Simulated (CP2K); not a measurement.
**C2H9FSi2 (SMILES C[Si](C)(F)[SiH3]): a chain of runs**

We compute a structure relaxation (singlet C2H9FSi2, GFN2-xTB), then energy and gradient (doublet [C2H9FSi2]−, GFN2-xTB), then a structure relaxation (doublet [C2H9FSi2]−, GFN2-xTB), then energy and gradient (singlet C2H9FSi2, GFN2-xTB) of C2H9FSi2. 

Program for the calculation: CP2K 2026.2.

1 further run of the same task is left out (it didn't finish).

## (1) The system as given

C2H9FSi2 has 14 atoms, charge 0, and is taken as a singlet. SMILES: `C[Si](C)(F)[SiH3]`. Geometry: a rough force-field guess. The run starts from this shape.

Bond lengths: C1–Si2 1.802 Å, Si2–C3 1.825 Å, Si2–F4 1.628 Å, Si2–Si5 2.321 Å, C1–H6 1.062 Å, C1–H7 1.143 Å, C1–H8 1.097 Å, C3–H9 1.117 Å, C3–H10 1.118 Å, C3–H11 1.123 Å, Si5–H12 1.507 Å, Si5–H13 1.436 Å, Si5–H14 1.474 Å. Some angles: C1–Si2–C3 111.2°, C1–Si2–F4 111.8°, C1–Si2–Si5 108.3°, C3–Si2–F4 105.7°, C3–Si2–Si5 109.9°, F4–Si2–Si5 109.9°, Si2–C1–H6 116.4°, Si2–C1–H7 110.1°, Si2–C1–H8 111.4°, Si2–C3–H9 114.7°.

## (2) A structure relaxation at GFN2-xTB (run 1)

molecule.pdb

```
HETATM    1 C    MOL A   1      -1.700   0.516   0.167  1.00  0.00           C
HETATM    2 Si   MOL A   1       0.019   0.415  -0.364  1.00  0.00          SI
HETATM    3 C    MOL A   1       1.147   1.027   0.934  1.00  0.00           C
HETATM    4 F    MOL A   1       0.304   1.344  -1.670  1.00  0.00           F
HETATM    5 Si   MOL A   1       0.503  -1.802  -0.850  1.00  0.00          SI
HETATM    6 H    MOL A   1      -1.953  -0.016   1.051  1.00  0.00           H
HETATM    7 H    MOL A   1      -1.980   1.603   0.384  1.00  0.00           H
HETATM    8 H    MOL A   1      -2.386   0.234  -0.641  1.00  0.00           H
HETATM    9 H    MOL A   1       0.983   2.091   1.230  1.00  0.00           H
HETATM   10 H    MOL A   1       2.225   0.956   0.647  1.00  0.00           H
HETATM   11 H    MOL A   1       1.066   0.449   1.893  1.00  0.00           H
HETATM   12 H    MOL A   1       0.319  -2.609   0.409  1.00  0.00           H
HETATM   13 H    MOL A   1       1.866  -1.927  -1.284  1.00  0.00           H
HETATM   14 H    MOL A   1      -0.425  -2.309  -1.877  1.00  0.00           H
END
```

mol.inp

```
&GLOBAL
  PROJECT mol
  RUN_TYPE GEO_OPT
  PRINT_LEVEL LOW
&END GLOBAL

# ionic moves
&MOTION
  &GEO_OPT
    OPTIMIZER LBFGS
    MAX_ITER 100
    MAX_FORCE 4.5E-04
    RMS_FORCE 3.0E-04
  &END GEO_OPT
  # extra output
  &PRINT
    &TRAJECTORY
      &EACH
        GEO_OPT 1
      &END EACH
    &END TRAJECTORY
    &FORCES ON
      &EACH
        GEO_OPT 1
      &END EACH
    &END FORCES
    &RESTART OFF
    &END RESTART
    &RESTART_HISTORY OFF
    &END RESTART_HISTORY
  &END PRINT
&END MOTION

&FORCE_EVAL
  METHOD Quickstep
  &DFT
    CHARGE 0
    MULTIPLICITY 1
    &QS
      METHOD XTB
      EPS_DEFAULT 1.0E-10
      &XTB
        GFN_TYPE TBLITE
        &TBLITE
          METHOD GFN2
        &END TBLITE
        CHECK_ATOMIC_CHARGES F
      &END XTB
    &END QS
    # isolated system
    &POISSON
      PERIODIC NONE
      POISSON_SOLVER ANALYTIC
    &END POISSON
    &SCF
      SCF_GUESS ATOMIC
      EPS_SCF 1.0E-07
      MAX_SCF 150
      ADDED_MOS 8
      &DIAGONALIZATION
        ALGORITHM STANDARD
      &END DIAGONALIZATION
      &MIXING
        METHOD DIRECT_P_MIXING
        ALPHA 0.4
      &END MIXING
      &SMEAR ON
        METHOD FERMI_DIRAC
        ELECTRONIC_TEMPERATURE [K] 300
      &END SMEAR
    &END SCF
    &PRINT
      &MOMENTS
        PERIODIC F
        REFERENCE COM
        MAX_MOMENT 1
      &END MOMENTS
      &MULLIKEN OFF
      &END MULLIKEN
      &HIRSHFELD OFF
      &END HIRSHFELD
    &END PRINT
  &END DFT
  # atoms, cell and kinds
  &SUBSYS
    &CELL
      ABC [angstrom] 16.6 16.7 15.8
      PERIODIC NONE
    &END CELL
    &TOPOLOGY
      COORD_FILE_NAME molecule.pdb
      COORD_FILE_FORMAT PDB
      CONN_FILE_FORMAT OFF
      &CENTER_COORDINATES
      &END CENTER_COORDINATES
    &END TOPOLOGY
  &END SUBSYS
&END FORCE_EVAL
```

Started as:

```console
$ OMP_NUM_THREADS=1 cp2k.psmp -i mol.inp -o mol.out
```

The program printed:

```text
CP2K| version string:                                       CP2K version 2026.2
 CP2K| Input file name                                                   mol.inp

 GLOBAL| Basis set file name                                           BASIS_SET
 GLOBAL| Potential file name                                           POTENTIAL
 GLOBAL| Coordinate file name                                       molecule.pdb
 GLOBAL| Method name                                                        CP2K
 GLOBAL| Project name                                                        mol
 GLOBAL| Run type                                                        GEO_OPT
 GLOBAL| FFT library                                                       FFTW3
 GLOBAL| Diagonalization library                                       ScaLAPACK
 GLOBAL| Global print level                                                  LOW
 GLOBAL| Total number of message passing processes                             1
 GLOBAL| Number of threads for this process                                    1
 GLOBAL| CPU model name                                                  UNKNOWN

                  #####   #####        #     #   #     #       #
                 #     # #     #      #    ##### #     #   # #####  ####
                 #     # #           #       #   ###   #       #   #    #
                 #     #  #####     #        #   #  #  #   #   #   ######
                 #   # #       #   #         #   #   # #   #   #   #
                 #    #  #     #  #          #   #  #  # # #   #    #   #
                  #### #  #####  #           #   ###   ##  #   #     ###

                                   GFN2-xTB
                                 Version 0.0

 TOTAL NUMBERS AND MAXIMUM NUMBERS

  Total number of            - Atomic kinds:                                   4
                             - Atoms:                                         14
                             - Shell sets:                                    21
                             - Shells:                                        21
                             - Primitive Cartesian functions:                 73
                             - Cartesian basis functions:                     41
                             - Spherical basis functions:                     39

  Maximum angular momentum of the orbital basis functions:                     2

 SCF PARAMETERS         Density guess:                                    ATOMIC
                        --------------------------------------------------------
                        max_scf:                                             150
                        max_scf_history:                                       0
                        max_diis:                                              4
                        --------------------------------------------------------
                        eps_scf:                                        1.00E-07
                        eps_scf_history:                                0.00E+00
                        eps_diis:                                       1.00E-01
                        eps_eigval:                                     1.00E-05
                        --------------------------------------------------------
                        level_shift [a.u.]:                             0.000000
                        added MOs                                        23    0
                        --------------------------------------------------------
                        Mixing method:                           DIRECT_P_MIXING
                        --------------------------------------------------------
                        Smear method:                                FERMI_DIRAC
                        Electronic temperature [K]:                        300.0
                        Electronic temperature [a.u.]:                  9.50E-04
                        Accuracy threshold:                             1.00E-10
                        --------------------------------------------------------
                        No outer SCF

 *******************************************************************************
 ***                     STARTING GEOMETRY OPTIMIZATION                      ***
 ***                                 L-BFGS                                  ***
 *******************************************************************************

 L-BFGS| RUNNING THE L-BFGS-B CODE
 L-BFGS| Machine precision = 2.220D-16

 L-BFGS| N =           42    M =            5
 L-BFGS| This problem is unconstrained.

 L-BFGS| At X0         0 variables are exactly at the bounds

 --------------------------
 OPTIMIZATION STEP:      1
 --------------------------

 Extrapolation method: initial_guess

 Number of electrons:                                                         32
 Number of occupied orbitals:                                                 16
 Number of molecular orbitals:                                                39

 Number of orbital functions:                                                 39
 Number of independent orbital functions:                                     39

 SCF WAVEFUNCTION OPTIMIZATION

[... 31 lines left out ...]
  Fermi energy:                                                -0.22879487786303
[... 54 lines left out ...]
  Electronic entropic energy:                                  -0.00000000000000
[... 49 lines left out ...]
  Non-self consistent dispersion energy:                        0.00002970030772
[... 34 lines left out ...]
 OPT| Convergence limit for maximum gradient                        0.0004500000
[... 53 lines left out ...]
 TB_DIPOLE| Dipole type                                             non-periodic
[... 67 lines left out ...]
  *** SCF run converged in    14 steps ***
[... 26 lines left out ...]
 OPT| Total energy [hartree]                                      -17.0998761088
[... 59 lines left out ...]
  Non-self consistent dispersion energy:                        0.00003001861744
[... 34 lines left out ...]
 OPT| Convergence limit for maximum gradient                        0.0004500000
[... 54 lines left out ...]
 TB_DIPOLE| Dipole type                                             non-periodic
[... 67 lines left out ...]
  *** SCF run converged in    14 steps ***
[... 26 lines left out ...]
 OPT| Total energy [hartree]                                      -17.1012964189
[... 59 lines left out ...]
  Non-self consistent dispersion energy:                        0.00003038210556
[... 34 lines left out ...]
 OPT| Convergence limit for maximum gradient                        0.0004500000
[... 53 lines left out ...]
 TB_DIPOLE| Dipole type                                             non-periodic
[... 66 lines left out ...]
  *** SCF run converged in    13 steps ***
[... 26 lines left out ...]
 OPT| Total energy [hartree]                                      -17.1016098739
[... 59 lines left out ...]
  Non-self consistent dispersion energy:                        0.00003062580075
[... 34 lines left out ...]
 OPT| Convergence limit for maximum gradient                        0.0004500000
[... 53 lines left out ...]
 TB_DIPOLE| Dipole type                                             non-periodic
[... 66 lines left out ...]
  *** SCF run converged in    13 steps ***
[... 26 lines left out ...]
 OPT| Total energy [hartree]                                      -17.1018450809
[... 60 lines left out ...]
  Non-self consistent dispersion energy:                        0.00003065731366
[... 34 lines left out ...]
 OPT| Convergence limit for maximum gradient                        0.0004500000
[... 53 lines left out ...]
 TB_DIPOLE| Dipole type                                             non-periodic
[... 65 lines left out ...]
  *** SCF run converged in    12 steps ***
[... 26 lines left out ...]
 OPT| Total energy [hartree]                                      -17.1019801483
[... 59 lines left out ...]
  Non-self consistent dispersion energy:                        0.00003060498634
[... 34 lines left out ...]
 OPT| Convergence limit for maximum gradient                        0.0004500000
[... 53 lines left out ...]
 TB_DIPOLE| Dipole type                                             non-periodic
[... 66 lines left out ...]
  *** SCF run converged in    13 steps ***
[... 26 lines left out ...]
 OPT| Total energy [hartree]                                      -17.1020805724
[... 58 lines left out ...]
  Non-self consistent dispersion energy:                        0.00003061818741
[... 34 lines left out ...]
 OPT| Convergence limit for maximum gradient                        0.0004500000
[... 52 lines left out ...]
 TB_DIPOLE| Dipole type                                             non-periodic
[... 66 lines left out ...]
  *** SCF run converged in    13 steps ***
[... 26 lines left out ...]
 OPT| Total energy [hartree]                                      -17.1021557336
[... 59 lines left out ...]
  Non-self consistent dispersion energy:                        0.00003067331572
[... 34 lines left out ...]
 OPT| Convergence limit for maximum gradient                        0.0004500000
[... 53 lines left out ...]
 TB_DIPOLE| Dipole type                                             non-periodic
[... 65 lines left out ...]
  *** SCF run converged in    12 steps ***
[... 26 lines left out ...]
 OPT| Total energy [hartree]                                      -17.1022074081
[... 58 lines left out ...]
  Non-self consistent dispersion energy:                        0.00003070515560
[... 1 line left out ...]
  Electronic entropic energy:                                  -0.00000000000000
  Fermi energy:                                                -0.23568456737066

  Total energy:                                               -17.10221393033695
  Total energy (extrapolated to T->0):                        -17.10221393033695

 TB_DIPOLE| Dipole type                                             non-periodic
 TB_DIPOLE| Ref. Point [Bohr]      16.07098774      16.26006298      14.07948393
 TB_DIPOLE| Moment [a.u.]          -0.03669798      -0.48555996       0.41306226
 TB_DIPOLE| Moment [Debye]         -0.09327696      -1.23417019       1.04989943
 TB_DIPOLE| Derivative [a.u.]       0.00000000       0.00000000       0.00000000

 ENERGY| Total FORCE_EVAL ( QS ) energy [hartree]            -17.102213930336948

 L-BFGS| At iterate   25    f= -1.71022D+01    |proj g|=  4.35151D-04

 OPT| **************************************************************************
 OPT| Step number                                                             25
 OPT| Optimization method                                                  LBFGS
 OPT| Total energy [hartree]                                      -17.1022139303
 OPT| Effective energy change [hartree]                            -0.0000065222
 OPT| Decrease in energy                                                     YES
 OPT| Used time [s]                                                        0.067
 OPT|
 OPT| Maximum step size                                             0.0027170446
 OPT| Convergence limit for maximum step size                       0.0030000000
 OPT| Maximum step size is converged                                         YES
 OPT|
 OPT| RMS step size                                                 0.0010582333
 OPT| Convergence limit for RMS step size                           0.0015000000
 OPT| RMS step size is converged                                             YES
 OPT|
 OPT| Maximum gradient                                              0.0004351509
 OPT| Convergence limit for maximum gradient                        0.0004500000
 OPT| Maximum gradient is converged                                          YES
 OPT|
 OPT| RMS gradient                                                  0.0001982666
 OPT| Convergence limit for RMS gradient                            0.0003000000
 OPT| RMS gradient is converged                                              YES
 OPT| **************************************************************************
 OPT| Estimated peak process memory after this step [MiB]                    141

 *******************************************************************************
 ***                    GEOMETRY OPTIMIZATION COMPLETED                      ***
 *******************************************************************************

 write_final_structure: Optimization converged, writing XYZ file gladly:
  mol-FINAL-1_25.xyz

 write_final_structure: Optimization converged, writing CIF file gladly:
  mol-FINAL-1_25.cif

 write_final_structure: Done!

                    Reevaluating energy at the minimum

 Extrapolation method: ASPC

 Number of electrons:                                                         32
 Number of occupied orbitals:                                                 16
 Number of molecular orbitals:                                                39

 Number of orbital functions:                                                 39
 Number of independent orbital functions:                                     39

 SCF WAVEFUNCTION OPTIMIZATION

  Step     Update method      Time    Convergence         Total energy    Change
  ------------------------------------------------------------------------------
     1 TBLite/Diag 0.40E+00    0.0     0.00000002       -17.1022139303 -1.71E+01

  *** SCF run converged in     1 steps ***

  Core Hamiltonian energy:                                    -17.31284686270419
  Repulsive potential energy:                                   0.17116078260233
  Electrostatic energy:                                         0.04801838119184
  Self-consistent dispersion energy:                           -0.00857693658252
  Non-self consistent dispersion energy:                        0.00003070515560
  Correction for halogen bonding:                               0.00000000000000
  Electronic entropic energy:                                  -0.00000000000000
  Fermi energy:                                                -0.23568456551956

  Total energy:                                               -17.10221393033694
  Total energy (extrapolated to T->0):                        -17.10221393033694

 TB_DIPOLE| Dipole type                                             non-periodic
 TB_DIPOLE| Ref. Point [Bohr]      16.07098774      16.26006298      14.07948393
 TB_DIPOLE| Moment [a.u.]          -0.03669798      -0.48555997       0.41306223
 TB_DIPOLE| Moment [Debye]         -0.09327695      -1.23417022       1.04989937
 TB_DIPOLE| Derivative [a.u.]       0.00000000       0.00000000       0.00000000

 ENERGY| Total FORCE_EVAL ( QS ) energy [hartree]            -17.102213930336944

 MEMORY| Estimated peak process memory [MiB]                                 141

 -------------------------------------------------------------------------------
 -                                                                             -
 -                                T I M I N G                                  -
 -                                                                             -
 -------------------------------------------------------------------------------
 SUBROUTINE                       CALLS  ASD         SELF TIME        TOTAL TIME
                                MAXIMUM       AVERAGE  MAXIMUM  AVERAGE  MAXIMUM
 CP2K                                 1  1.0    0.004    0.004    1.933    1.933
 cp_geo_opt                           1  2.0    0.000    0.000    1.921    1.921
 geoopt_lbfgs                         1  3.0    0.001    0.001    1.921    1.921
 cp_eval_at                          28  5.0    0.005    0.005    1.906    1.906
 cp_opt_gopt_step                    25  4.0    0.005    0.005    1.904    1.904
 qs_forces                           27  6.0    0.003    0.003    1.885    1.885
 qs_energies                         28  6.9    0.002    0.002    1.708    1.708
 scf_env_do_scf                      28  7.9    0.001    0.001    1.409    1.409
 scf_env_do_scf_inner_loop          365  9.0    0.204    0.204    1.406    1.406
 qs_scf_new_mos                     365 10.0    0.006    0.006    0.805    0.805
 cp_dbcsr_plus_fm_fm_t              420 11.9    0.006    0.006    0.437    0.437
 calculate_dm_sparse                393 11.0    0.003    0.003    0.414    0.414
 dbcsr_multiply_generic             545 13.0    0.023    0.023    0.380    0.380
 rebuild_ks_matrix                  392 10.8    0.001    0.001    0.380    0.380
 build_tblite_ks_matrix             392 11.8    0.362    0.362    0.379    0.379
 -------------------------------------------------------------------------------

 -------------------------------------------------------------------------------
```

Wall time 2.4 s (1 thread of Arm Neoverse N1, shared host); peak memory 0.14 GiB.

Step by step:

```tsv
step	energy from the first frame kept (eV)	largest force (eV/Å)
1	0.0000	0.5398
3	-0.0305	0.2231
5	-0.0582	0.5842
7	-0.0721	0.1614
9	-0.0777	0.2114
11	-0.0815	0.1019
13	-0.0855	0.2262
15	-0.0878	0.0553
17	-0.0904	0.1068
19	-0.0918	0.0540
21	-0.0926	0.0620
23	-0.0933	0.1335
25	-0.0941	0.0284
26	-0.0941	0.0284
```

After the run. Bond lengths: C1–Si2 1.903 Å, Si2–C3 1.903 Å, Si2–F4 1.635 Å, Si2–Si5 2.310 Å, C1–H6 1.086 Å, C1–H7 1.087 Å, C1–H8 1.087 Å, C3–H9 1.087 Å, C3–H10 1.086 Å, C3–H11 1.086 Å, Si5–H12 1.467 Å, Si5–H13 1.466 Å, Si5–H14 1.466 Å. Some angles: C1–Si2–C3 110.4°, C1–Si2–F4 103.8°, C1–Si2–Si5 114.5°, C3–Si2–F4 103.9°, C3–Si2–Si5 114.7°, F4–Si2–Si5 108.4°, Si2–C1–H6 112.0°, Si2–C1–H7 111.2°, Si2–C1–H8 110.8°, Si2–C3–H9 111.1°.

[end of part 1 of 2]
